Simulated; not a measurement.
# Zn2W: one candidate structure, part 2 of 3

Where does Zn2W go from the start given, ZrH2 type (I4/mmm, No. 139)?

DFT PBE, scalar-relativistic, plane waves, PAW.

## Step 4: The relaxation


Input file input.yaml:

```yaml
crystal:
  lattice:
    - [-2.1978904306, 2.1978904306, 2.8153217314]
    - [2.1978904306, -2.1978904306, 2.8153217314]
    - [2.1978904306, 2.1978904306, -2.8153217314]
  atoms:
    - { symbol: Zn, position: [0.75, 0.25, 0.5] }
    - { symbol: Zn, position: [0.25, 0.75, 0.5] }
    - { symbol: W, position: [0.0, 0.0, 0.0] }
basis:
  ecutwfc: 420
kpoints:
  mp_grid: { grid: [14, 14, 14] }
hamiltonian:
  xc: pbe
scf:
  occupations: { method: gaussian, width: 0.1 }
output:
  forces: true
  stress: true
  eigenvalues: true
relax:
  adjacent_minimum: "off"
  f_tol: 0.01
  max_steps: 80
  cell: { stress_tol: 0.05 }
```

Command:

```bash
> dft run input.yaml --threads 1 --pin off --max-ram 2560MiB --backend cpu --events-out ev --progress --plain --runs-dir out
```

What it wrote:

```text
Warning: RAYON_NUM_THREADS=1 ignored (pool sized by the plan → 1); use --threads N
Engine: dft, aarch64-unknown-linux-gnu
Pseudopotentials: kind: paw
Pseudopotential: Zn, paw, valence charge 12, recommended cutoff 420 eV (normal), Zn.paw
Pseudopotential: W, paw, valence charge 14, recommended cutoff 420 eV (normal), W.paw
Functional definition: PBE
  parameter kappa = 0.804
  parameter beta = 0.06672455060314922
  exchange = pbe_x(kappa = kappa, mu = beta*pi^2/3)
  correlation = pbe_c(beta = beta)
Crystal: 3 atoms, lattice volume = 54.400 Å³
Basis set: ecut = 420 eV, 1049 PW (Γ), exchange–correlation on 60×60×60 points (8 copies of the dense FFT grid, shifted against one another)
Bands: 23, of which v1, the nominal top of the filled ones, is band 19 counted from 1 (18 counted from 0)
Symmetry: 16 space group operations
Space group: I4/mmm (ITA 139), of the structure as read, at distance tolerance 3.8e-5 Å
k-points: 244 of 2744
Non-local potential: Zn, projectors of the file, l = 0: 2, l = 1: 2, l = 2: 3, l = 3: 1
Non-local potential: W, projectors of the file, l = 0: 3, l = 1: 2, l = 2: 2, l = 3: 1
PAW form: soft (Blöchl's): semilocal exchange-correlation on the pseudo side does not see the compensation charge
PAW one-centre angular grid: Zn, 590 points (default); XC on 64 Gauss nodes
PAW one-centre angular grid: W, 590 points (default); XC on 64 Gauss nodes
Initial density: superposition of atomic densities (neutral atoms: chi_scale 0, normalization atom), corrected by the library's trained network
Initial wavefunctions: pseudopotential atomic-orbital guess
Functional: x = pbe(κ = 0.804, μ = 0.2195149727645171), c = pbe(β = 0.06672455060314922)
SCF iter   1: F=—  HF=-17019.512555 eV  |F-HF|=—  |Δ(HF+E_count)|=         —  Δρ=2.81e-3  dr2=2.93e-3  ethr=1.77e-3  ⟨swp⟩=5.4  Hψ=26481  notcnv=0
preconditioner: auto → LDOS  [metal: Δε(μ)=0.001 eV  Ē_g=7.452 eV  σ=0.100 eV  W_gap=0.00  n_scr=14 (ndim 8)  ℏωp=27.6 eV  f_vac=0.019  D(μ)=3.03/eV (n_scr^D=26)  β→1.0]
SCF iter   2: F=—  HF=-17019.512837 eV  |F-HF|=—  |Δ(HF+E_count)|=   2.82e-4  Δρ=1.89e-3  dr2=1.21e-3  ethr=7.71e-6  ⟨swp⟩=2.0  Hψ=12114  notcnv=0
SCF iter   3: F=—  HF=-17019.512548 eV  |F-HF|=—  |Δ(HF+E_count)|=   2.89e-4  Δρ=1.02e-3  dr2=3.43e-4  ethr=3.18e-6  ⟨swp⟩=2.0  Hψ=9274  notcnv=0
SCF iter   4: F=—  HF=-17019.512408 eV  |F-HF|=—  |Δ(HF+E_count)|=   1.40e-4  Δρ=2.97e-4  dr2=4.37e-5  ethr=9.01e-7  ⟨swp⟩=2.0  Hψ=8250  notcnv=0
SCF iter   5: F=—  HF=-17019.512390 eV  |F-HF|=—  |Δ(HF+E_count)|=   1.78e-5  Δρ=9.69e-5  dr2=4.47e-6  ethr=1.15e-7  ⟨swp⟩=1.6  Hψ=5979  notcnv=0
SCF iter   6: F=—  HF=-17019.512391 eV  |F-HF|=—  |Δ(HF+E_count)|=   4.91e-7  Δρ=3.66e-5  dr2=8.78e-7  ethr=1.18e-8  ⟨swp⟩=2.0  Hψ=7137  notcnv=0
SCF iter   7: F=-17019.512391 eV  HF=-17019.512391 eV  |F-HF|=2.25e-8  |Δ(HF+E_count)|=   9.40e-8  Δρ=6.90e-6  dr2=2.57e-8  ethr=2.63e-10  ⟨swp⟩=3.6  Hψ=24335  notcnv=0
SCF 1 converged in 7 iterations: F = -17019.512391 eV  dr2 = 2.57e-8
relax step   1: F+E_penalty+E_count = -17019.51239083 eV  Δ(F+E_penalty+E_count) = +0.000e0 eV  max|allowed force component| = 1.156e-17 eV/Å  Δτ_max = 0.0000 Å  P = +0.167 GPa  Ω = 54.400 Å³  (7 SCF iters, dr2 threshold 1.00e-7 eV, accepted)
Crystal: 3 atoms, lattice volume = 54.497 Å³
Basis set: ecut = 420 eV, 1065 PW (Γ), exchange–correlation on 60×60×60 points (8 copies of the dense FFT grid, shifted against one another)
Initial density: handed on by an earlier stage of this run
Initial wavefunctions: those handed on with the density
iter 1 solved again at ethr=9.79e-7 eV; its pass at ethr=3.10e-3 eV (dr2=3.72e-4 eV) is discarded
SCF iter   1: F=—  HF=-17019.513844 eV  |F-HF|=—  |Δ(HF+E_count)|=         —  Δρ=7.83e-4  dr2=2.84e-4  ethr=9.79e-7  ⟨swp⟩=2.3  Hψ=28540  notcnv=0
preconditioner: auto → LDOS  [metal: Δε(μ)=0.002 eV  Ē_g=7.446 eV  σ=0.100 eV  W_gap=0.01  n_scr=14 (ndim 8)  ℏωp=27.6 eV  f_vac=0.017  D(μ)=3.02/eV (n_scr^D=26)  β→1.0]
SCF iter   2: F=—  HF=-17019.513834 eV  |F-HF|=—  |Δ(HF+E_count)|=   1.02e-5  Δρ=7.12e-4  dr2=2.15e-4  ethr=7.47e-7  ⟨swp⟩=2.0  Hψ=10268  notcnv=0
SCF iter   3: F=—  HF=-17019.513774 eV  |F-HF|=—  |Δ(HF+E_count)|=   5.99e-5  Δρ=9.62e-5  dr2=3.47e-6  ethr=5.65e-7  ⟨swp⟩=2.7  Hψ=10332  notcnv=0
SCF iter   4: F=—  HF=-17019.513775 eV  |F-HF|=—  |Δ(HF+E_count)|=   7.22e-7  Δρ=7.92e-5  dr2=1.94e-6  ethr=9.12e-9  ⟨swp⟩=2.0  Hψ=9216  notcnv=0
SCF iter   5: F=-17019.513774 eV  HF=-17019.513774 eV  |F-HF|=3.47e-8  |Δ(HF+E_count)|=   8.85e-7  Δρ=1.06e-5  dr2=3.91e-8  ethr=7.89e-10  ⟨swp⟩=3.8  Hψ=23712  notcnv=0
SCF 2 converged in 5 iterations: F = -17019.513774 eV  dr2 = 3.91e-8
relax step   2: F+E_penalty+E_count = -17019.51377396 eV  Δ(F+E_penalty+E_count) = -1.383e-3 eV  max|allowed force component| = 4.626e-18 eV/Å  Δτ_max = 0.0000 Å  P = -0.001 GPa  Ω = 54.497 Å³  energy of the carried Pulay correction = -5.616e-5 eV  (5 SCF iters, dr2 threshold 3.00e-7 eV, accepted)
Crystal: 3 atoms, lattice volume = 54.619 Å³
iter 1 solved again at ethr=3.59e-5 eV; its pass at ethr=3.10e-3 eV (dr2=1.37e-2 eV) is discarded
SCF iter   1: F=—  HF=-17019.523128 eV  |F-HF|=—  |Δ(HF+E_count)|=         —  Δρ=5.25e-3  dr2=1.35e-2  ethr=3.59e-5  ⟨swp⟩=1.2  Hψ=35907  notcnv=0
preconditioner: auto → LDOS  [metal: Δε(μ)=0.006 eV  Ē_g=7.451 eV  σ=0.100 eV  W_gap=0.03  n_scr=14 (ndim 8)  ℏωp=27.5 eV  f_vac=0.018  D(μ)=2.50/eV (n_scr^D=14)  β→1.0]
SCF iter   2: F=—  HF=-17019.522858 eV  |F-HF|=—  |Δ(HF+E_count)|=   2.70e-4  Δρ=4.66e-3  dr2=8.86e-3  ethr=3.56e-5  ⟨swp⟩=2.0  Hψ=10361  notcnv=0
SCF iter   3: F=—  HF=-17019.520405 eV  |F-HF|=—  |Δ(HF+E_count)|=   2.45e-3  Δρ=4.89e-4  dr2=1.10e-4  ethr=2.33e-5  ⟨swp⟩=2.6  Hψ=10050  notcnv=0
SCF iter   4: F=—  HF=-17019.520423 eV  |F-HF|=—  |Δ(HF+E_count)|=   1.85e-5  Δρ=2.96e-4  dr2=2.62e-5  ethr=2.89e-7  ⟨swp⟩=2.0  Hψ=9446  notcnv=0
SCF iter   5: F=—  HF=-17019.520412 eV  |F-HF|=—  |Δ(HF+E_count)|=   1.13e-5  Δρ=5.76e-5  dr2=8.05e-7  ethr=6.90e-8  ⟨swp⟩=2.0  Hψ=8512  notcnv=0
SCF iter   6: F=-17019.520413 eV  HF=-17019.520413 eV  |F-HF|=2.01e-8  |Δ(HF+E_count)|=   1.53e-6  Δρ=8.26e-6  dr2=2.00e-8  ethr=7.89e-10  ⟨swp⟩=7.1  Hψ=28508  notcnv=0
SCF 3 converged in 6 iterations: F = -17019.520413 eV  dr2 = 2.00e-8
relax step   3: F+E_penalty+E_count = -17019.52041348 eV  Δ(F+E_penalty+E_count) = -6.640e-3 eV  max|allowed force component| = 1.156e-17 eV/Å  Δτ_max = 0.0000 Å  P = -0.176 GPa  Ω = 54.619 Å³  energy of the carried Pulay correction = -1.827e-4 eV  (6 SCF iters, dr2 threshold 3.00e-7 eV, accepted)
Crystal: 3 atoms, lattice volume = 54.513 Å³
Basis set: ecut = 420 eV, 1067 PW (Γ), exchange–correlation on 60×60×60 points (8 copies of the dense FFT grid, shifted against one another)
iter 1 solved again at ethr=4.27e-6 eV; its pass at ethr=3.10e-3 eV (dr2=1.62e-3 eV) is discarded
SCF iter   1: F=—  HF=-17019.521430 eV  |F-HF|=—  |Δ(HF+E_count)|=         —  Δρ=1.72e-3  dr2=1.44e-3  ethr=4.27e-6  ⟨swp⟩=2.0  Hψ=35726  notcnv=0
preconditioner: auto → LDOS  [metal: Δε(μ)=0.001 eV  Ē_g=7.459 eV  σ=0.100 eV  W_gap=0.01  n_scr=14 (ndim 8)  ℏωp=27.5 eV  f_vac=0.018  D(μ)=2.42/eV (n_scr^D=14)  β→1.0]
SCF iter   2: F=—  HF=-17019.521429 eV  |F-HF|=—  |Δ(HF+E_count)|=   6.67e-7  Δρ=1.51e-3  dr2=8.86e-4  ethr=3.80e-6  ⟨swp⟩=2.0  Hψ=10256  notcnv=0
SCF iter   3: F=—  HF=-17019.521183 eV  |F-HF|=—  |Δ(HF+E_count)|=   2.47e-4  Δρ=2.10e-4  dr2=1.74e-5  ethr=2.33e-6  ⟨swp⟩=2.7  Hψ=10300  notcnv=0
SCF iter   4: F=—  HF=-17019.521176 eV  |F-HF|=—  |Δ(HF+E_count)|=   6.73e-6  Δρ=1.83e-4  dr2=1.03e-5  ethr=4.59e-8  ⟨swp⟩=2.0  Hψ=9286  notcnv=0
SCF iter   5: F=-17019.521172 eV  HF=-17019.521171 eV  |F-HF|=2.07e-7  |Δ(HF+E_count)|=   4.42e-6  Δρ=2.18e-5  dr2=1.27e-7  ethr=4.43e-10  ⟨swp⟩=6.1  Hψ=34157  notcnv=0
SCF 4 converged in 5 iterations: F = -17019.521172 eV  dr2 = 1.27e-7
relax step   4: F+E_penalty+E_count = -17019.52117156 eV  Δ(F+E_penalty+E_count) = -7.581e-4 eV  max|allowed force component| = 4.626e-18 eV/Å  Δτ_max = 0.0000 Å  P = +0.024 GPa  Ω = 54.513 Å³  energy of the carried Pulay correction = -1.574e-4 eV  (5 SCF iters, dr2 threshold 1.68e-7 eV, accepted)
Initial wavefunctions: pseudopotential atomic-orbital guess (no wavefunctions were taken with the density)
iter 1 solved again at ethr=1.14e-7 eV; its pass at ethr=3.10e-3 eV (dr2=4.33e-5 eV) is discarded
SCF iter   1: F=—  HF=-17019.520491 eV  |F-HF|=—  |Δ(HF+E_count)|=         —  Δρ=6.04e-4  dr2=5.12e-6  ethr=1.14e-7  ⟨swp⟩=2.6  Hψ=39555  notcnv=0
preconditioner: auto → LDOS  [metal: Δε(μ)=0.004 eV  Ē_g=7.462 eV  σ=0.100 eV  W_gap=0.02  n_scr=14 (ndim 8)  ℏωp=27.5 eV  f_vac=0.018  D(μ)=2.42/eV (n_scr^D=14)  β→1.0]
SCF iter   2: F=—  HF=-17019.521776 eV  |F-HF|=—  |Δ(HF+E_count)|=   1.29e-3  Δρ=9.79e-5  dr2=3.06e-6  ethr=1.35e-8  ⟨swp⟩=2.0  Hψ=9264  notcnv=0
SCF iter   3: F=—  HF=-17019.521775 eV  |F-HF|=—  |Δ(HF+E_count)|=   1.54e-6  Δρ=8.26e-5  dr2=1.86e-6  ethr=8.05e-9  ⟨swp⟩=2.0  Hψ=9265  notcnv=0
SCF iter   4: F=—  HF=-17019.521775 eV  |F-HF|=—  |Δ(HF+E_count)|=   3.14e-7  Δρ=3.18e-5  dr2=2.79e-7  ethr=4.89e-9  ⟨swp⟩=2.0  Hψ=8083  notcnv=0
SCF iter   5: F=—  HF=-17019.521775 eV  |F-HF|=—  |Δ(HF+E_count)|=   6.53e-8  Δρ=7.48e-6  dr2=1.54e-8  ethr=7.34e-10  ⟨swp⟩=2.0  Hψ=8138  notcnv=0
SCF iter   6: F=—  HF=-17019.521775 eV  |F-HF|=—  |Δ(HF+E_count)|=   4.02e-9  Δρ=9.50e-7  dr2=2.30e-10  ethr=4.04e-11  ⟨swp⟩=2.0  Hψ=8298  notcnv=0
SCF iter   7: F=-17019.521775 eV  HF=-17019.521775 eV  |F-HF|=1.09e-11  |Δ(HF+E_count)|=  1.56e-10  Δρ=5.15e-8  dr2=5.17e-13  ethr=1.00e-12  ⟨swp⟩=5.1  Hψ=33149  notcnv=0
SCF 5 converged in 7 iterations: F = -17019.521775 eV  dr2 = 5.17e-13
relax step   5: F+E_penalty+E_count = -17019.52177514 eV  Δ(F+E_penalty+E_count) = -6.036e-4 eV  max|allowed force component| = 9.252e-18 eV/Å  Δτ_max = 0.0000 Å  P = +0.039 GPa  Ω = 54.513 Å³  stress off target by 7.90e-2 GPa  SCF on the basis re-selected at this cell (its energy is not comparable with the rows above)  (7 SCF iters)
basis re-selected at this cell: Δ(F+E_penalty+E_count) = -6.036e-4 eV, ΔP = +0.015 GPa vs the last step (what re-selecting the basis moved, of the pressure what is left beyond the Pulay correction that the steps carried, after the strain that the cell walked since its last selection, with what the two solves' SCF thresholds leave and, on support functions, any second-order correction that the steps lacked; it is no measure of the basis error at this ecutwfc). This SCF's stress stands 7.90e-2 GPa from its target on what of the cell is left free (relax.cell.stress_tol is 5.00e-2 GPa) and its largest allowed force component is 9.25e-18 eV/Å (relax.f_tol is 1.00e-2 eV/Å): not within both, so this SCF does not close the relaxation
Crystal: 3 atoms, lattice volume = 54.535 Å³
iter 1 solved again at ethr=2.21e-7 eV; its pass at ethr=3.10e-3 eV (dr2=8.41e-5 eV) is discarded
SCF iter   1: F=—  HF=-17019.521818 eV  |F-HF|=—  |Δ(HF+E_count)|=         —  Δρ=2.72e-4  dr2=3.55e-5  ethr=2.21e-7  ⟨swp⟩=3.0  Hψ=28946  notcnv=0
preconditioner: auto → LDOS  [metal: Δε(μ)=0.003 eV  Ē_g=7.460 eV  σ=0.100 eV  W_gap=0.02  n_scr=14 (ndim 8)  ℏωp=27.5 eV  f_vac=0.018  D(μ)=2.42/eV (n_scr^D=14)  β→1.0]
SCF iter   2: F=—  HF=-17019.521810 eV  |F-HF|=—  |Δ(HF+E_count)|=   7.99e-6  Δρ=2.30e-4  dr2=2.05e-5  ethr=9.35e-8  ⟨swp⟩=2.0  Hψ=10256  notcnv=0
SCF iter   3: F=—  HF=-17019.521804 eV  |F-HF|=—  |Δ(HF+E_count)|=   5.79e-6  Δρ=3.48e-5  dr2=4.85e-7  ethr=5.39e-8  ⟨swp⟩=2.8  Hψ=10262  notcnv=0
SCF iter   4: F=—  HF=-17019.521802 eV  |F-HF|=—  |Δ(HF+E_count)|=   1.76e-6  Δρ=2.87e-5  dr2=2.55e-7  ethr=1.28e-9  ⟨swp⟩=2.0  Hψ=9234  notcnv=0
SCF iter   5: F=-17019.521802 eV  HF=-17019.521802 eV  |F-HF|=5.20e-9  |Δ(HF+E_count)|=   1.12e-7  Δρ=3.55e-6  dr2=3.41e-9  ethr=4.11e-11  ⟨swp⟩=4.0  Hψ=26014  notcnv=0
SCF 6 converged in 5 iterations: F = -17019.521802 eV  dr2 = 3.41e-9
relax step   6: F+E_penalty+E_count = -17019.52180232 eV  Δ(F+E_penalty+E_count) = -2.718e-5 eV  max|allowed force component| = 3.469e-17 eV/Å  Δτ_max = 0.0000 Å  P = -0.001 GPa  Ω = 54.535 Å³  energy of the carried Pulay correction = -1.148e-5 eV  (5 SCF iters, dr2 threshold 1.56e-8 eV, accepted)
iter 1 solved again at ethr=7.80e-8 eV; its pass at ethr=3.10e-3 eV (dr2=2.96e-5 eV) is discarded
SCF iter   1: F=—  HF=-17019.521819 eV  |F-HF|=—  |Δ(HF+E_count)|=         —  Δρ=1.59e-4  dr2=1.23e-5  ethr=7.80e-8  ⟨swp⟩=3.0  Hψ=28766  notcnv=0
preconditioner: auto → LDOS  [metal: Δε(μ)=0.003 eV  Ē_g=7.461 eV  σ=0.100 eV  W_gap=0.02  n_scr=14 (ndim 8)  ℏωp=27.5 eV  f_vac=0.018  D(μ)=2.42/eV (n_scr^D=14)  β→1.0]
SCF iter   2: F=—  HF=-17019.521812 eV  |F-HF|=—  |Δ(HF+E_count)|=   7.34e-6  Δρ=1.33e-4  dr2=6.95e-6  ethr=3.23e-8  ⟨swp⟩=2.0  Hψ=10255  notcnv=0
SCF iter   3: F=—  HF=-17019.521809 eV  |F-HF|=—  |Δ(HF+E_count)|=   3.22e-6  Δρ=1.50e-5  dr2=1.14e-7  ethr=1.83e-8  ⟨swp⟩=2.6  Hψ=9626  notcnv=0
SCF iter   4: F=—  HF=-17019.521808 eV  |F-HF|=—  |Δ(HF+E_count)|=   5.80e-7  Δρ=2.13e-6  dr2=1.60e-9  ethr=2.99e-10  ⟨swp⟩=2.3  Hψ=8135  notcnv=0
SCF iter   5: F=—  HF=-17019.521808 eV  |F-HF|=—  |Δ(HF+E_count)|=   2.59e-9  Δρ=2.15e-6  dr2=1.36e-9  ethr=4.21e-12  ⟨swp⟩=2.0  Hψ=9579  notcnv=0
SCF iter   6: F=-17019.521808 eV  HF=-17019.521808 eV  |F-HF|=1.09e-11  |Δ(HF+E_count)|=  6.51e-10  Δρ=1.29e-7  dr2=5.59e-12  ethr=1.00e-12  ⟨swp⟩=5.8  Hψ=34173  notcnv=0
SCF 7 converged in 6 iterations: F = -17019.521808 eV  dr2 = 5.59e-12
relax step   7: F+E_penalty+E_count = -17019.52180816 eV  Δ(F+E_penalty+E_count) = -5.836e-6 eV  max|allowed force component| = 4.626e-18 eV/Å  Δτ_max = 0.0000 Å  P = -0.002 GPa  Ω = 54.535 Å³  energy of the carried Pulay correction = -1.184e-5 eV  (6 SCF iters, accepted)
iter 1 solved again at ethr=1.03e-7 eV; its pass at ethr=3.10e-3 eV (dr2=3.92e-5 eV) is discarded
SCF iter   1: F=—  HF=-17019.521340 eV  |F-HF|=—  |Δ(HF+E_count)|=         —  Δρ=2.96e-4  dr2=1.03e-6  ethr=1.03e-7  ⟨swp⟩=2.7  Hψ=39666  notcnv=0
SCF iter   2: F=—  HF=-17019.521818 eV  |F-HF|=—  |Δ(HF+E_count)|=   4.78e-4  Δρ=8.60e-6  dr2=5.45e-8  ethr=2.70e-9  ⟨swp⟩=2.5  Hψ=9355  notcnv=0
SCF iter   3: F=—  HF=-17019.521818 eV  |F-HF|=—  |Δ(HF+E_count)|=   3.46e-8  Δρ=1.27e-5  dr2=4.59e-8  ethr=1.44e-10  ⟨swp⟩=2.0  Hψ=9356  notcnv=0
SCF iter   4: F=—  HF=-17019.521818 eV  |F-HF|=—  |Δ(HF+E_count)|=   1.76e-8  Δρ=4.24e-6  dr2=5.67e-9  ethr=1.21e-10  ⟨swp⟩=2.0  Hψ=8927  notcnv=0
SCF iter   5: F=—  HF=-17019.521818 eV  |F-HF|=—  |Δ(HF+E_count)|=   2.39e-9  Δρ=8.17e-7  dr2=2.54e-10  ethr=1.49e-11  ⟨swp⟩=2.0  Hψ=8346  notcnv=0
SCF iter   6: F=-17019.521818 eV  HF=-17019.521818 eV  |F-HF|=3.64e-12  |Δ(HF+E_count)|=  8.00e-11  Δρ=1.39e-7  dr2=8.67e-12  ethr=1.00e-12  ⟨swp⟩=5.4  Hψ=33232  notcnv=0
SCF 8 converged in 6 iterations: F = -17019.521818 eV  dr2 = 8.67e-12
relax step   8: F+E_penalty+E_count = -17019.52181791 eV  Δ(F+E_penalty+E_count) = -9.748e-6 eV  max|allowed force component| = 1.850e-17 eV/Å  Δτ_max = 0.0000 Å  P = -0.002 GPa  Ω = 54.535 Å³  stress off target by 2.40e-3 GPa  SCF on the basis re-selected at this cell (its energy is not comparable with the rows above)  (6 SCF iters)
basis re-selected at this cell: Δ(F+E_penalty+E_count) = -9.748e-6 eV, ΔP = -0.000 GPa vs the last step (what re-selecting the basis moved, of the pressure what is left beyond the Pulay correction that the steps carried, after the strain that the cell walked since its last selection, with what the two solves' SCF thresholds leave and, on support functions, any second-order correction that the steps lacked; it is no measure of the basis error at this ecutwfc). This SCF's stress stands 2.40e-3 GPa from its target on what of the cell is left free (relax.cell.stress_tol is 5.00e-2 GPa) and its largest allowed force component is 1.85e-17 eV/Å (relax.f_tol is 1.00e-2 eV/Å): within both
SCF converged after 6 iterations
Free energy (F): -17019.521818 eV
Harris-Foulkes:  -17019.521818 eV  (|F-HF|=3.64e-12)
Internal energy: -17019.509734 eV  (E = F + TS)
E sigma→0 (E₀):  -17019.515776 eV
Entropy (-TS):   -0.012084 eV (-4.028 meV/atom)
Fermi energy:    11.612596 eV
--- Per-component energies (eV) ---
  E_band       = -103.436344
  E_kinetic    = 708.792338
  E_local      = -4261.105299  (includes V_loc(G=0)·N_el)
  E_nonlocal   = 1218.837636
  E_hartree    = 1734.907336
  E_xc         = -540.616189
  E_vxc        = -341.639737  (∫ρ·V_xc dr)
  E_paw        = -12206.325317  (= ΣΔE_a)
  E_vpaw       = -898.135251  (= ΣTr[D̂ρ^β])
  E_aug_tail   = -0.000796  (compensation charges beyond the density's cutoff)
  E_ewald      = -3673.999442
  E_smearing   = -0.012084  (= −TS)
  E_closure    = 0.000000  (closes the sum)
  Σ components = -17019.521818   (vs F -17019.521818, Δ=0.00e0)
--- Forces (eV/Å), atoms counted from 1 ---
  atom   1  Zn    -0.00000000    -0.00000000     0.00000000
  atom   2  Zn    -0.00000000     0.00000000     0.00000000
  atom   3  W      0.00000000     0.00000000     0.00000000
  max |Σ_I F_I| component: 2.08e-17 eV/Å
--- Stress (GPa, compression-positive) ---
       -0.002405      -0.000000       0.000000
       -0.000000      -0.002405       0.000000
        0.000000       0.000000      -0.000658
  P = ⅓ Tr σ = -0.0018 GPa (-0.018 kbar)
--- Band table (eV; the first three rows and the last of 244) ---
  k-point 0: bands = ["-62.4138", "-26.6681", "-26.6680", "-26.6680", "2.9630", "4.2368", "4.2369", "4.4985", "4.4985", "4.4987", "4.8027", "4.8029", "4.8029", "5.1211", "5.1214", "9.4612", "9.4612", "9.4613", "11.8803", "11.8809", "14.9937", "19.2424", "19.2424"]
  k-point 1: bands = ["-62.4138", "-26.6686", "-26.6683", "-26.6682", "3.0571", "4.2461", "4.2562", "4.4920", "4.5007", "4.5009", "4.8028", "4.8030", "4.8034", "5.0871", "5.1208", "9.3464", "9.4978", "9.4979", "11.7836", "11.8843", "15.2332", "18.4880", "18.4895"]
  k-point 2: bands = ["-62.4138", "-26.6705", "-26.6689", "-26.6688", "3.3307", "4.2720", "4.3169", "4.4754", "4.5075", "4.5077", "4.7986", "4.8015", "4.8018", "4.9971", "5.1193", "9.0712", "9.6137", "9.6137", "11.5047", "11.8944", "15.8541", "17.2223", "17.2240"]
  k-point 243: bands = ["-62.4135", "-26.6818", "-26.6726", "-26.6726", "4.1938", "4.3272", "4.4274", "4.5340", "4.5791", "4.5791", "4.7388", "4.7388", "4.9056", "5.1103", "7.4153", "7.7943", "8.1230", "11.8289", "11.8289", "11.9434", "11.9434", "11.9590", "12.2263"]
--- Relaxed structure (6 steps of the walk, 6 accepted, 2 SCFs on fresh bases) ---
  F+E_penalty+E_count = -17019.52181791 eV   max|allowed force component| = 1.850e-17 eV/Å   (the final SCF, on the basis selected at the relaxed cell)
  cell:  # Å, volume = 54.5349 Å³
    - [-2.128437231361351, 2.128437231361351, 3.0094880140832805]
    - [2.128437231361351, -2.128437231361351, 3.0094880140832805]
    - [2.128437231361351, 2.128437231361351, -3.0094880140832805]
  atoms:
    - { symbol: Zn, position: [0.7500000000000001, 0.24999999999999994, 0.5000000000000001] }
    - { symbol: Zn, position: [0.24999999999999994, 0.7500000000000001, 0.5000000000000001] }
    - { symbol: W, position: [-5.840114076765704e-35, 3.9722053741174077e-35, 2.692683012102807e-35] }
```

Wall time 2 min (1 thread of Arm Neoverse V2, shared host); peak memory 0.53 GiB.

Step by step:

| step | energy from step 1 (eV/cell) | largest force component (eV/Å) | pressure (GPa) | volume (Å³) |
| --- | --- | --- | --- | --- |
| 1 | 0.0000 | 0.0000 | 0.17 | 54.40 |
| 2 | -0.0014 | 0.0000 | 0.00 | 54.50 |
| 3 | -0.0080 | 0.0000 | -0.18 | 54.62 |
| 4 | -0.0088 | 0.0000 | 0.02 | 54.51 |
| 5 | -0.0094 | 0.0000 | 0.04 | 54.51 |
| 6 | -0.0094 | 0.0000 | 0.00 | 54.53 |
| 7 | -0.0094 | 0.0000 | 0.00 | 54.53 |
| 8 | -0.0094 | 0.0000 | 0.00 | 54.53 |

Step 1 is the start. Steps 5, 8 each repeat the geometry before them on a plane-wave basis chosen anew, so the energy can jump there without any move.

Lengths and angles in the start's conventional setting:

|  | before | after | change |
| --- | --- | --- | --- |
| a (Å) | 4.396 | 4.257 | -3.2 % |
| b (Å) | 4.396 | 4.257 | -3.2 % |
| c (Å) | 5.631 | 6.019 | +6.9 % |
| volume (Å³/atom) | 18.13 | 18.18 | +0.2 % |
| shortest distance (Å) | 2.610 | 2.607 | -0.1 % |
| space group (0.01 Å) | I4/mmm | Fm-3m | changed |

Forces and stress were held to the start's 16 operations: a distortion of lower symmetry was not tested.

(Continued in part 3 of 3.)
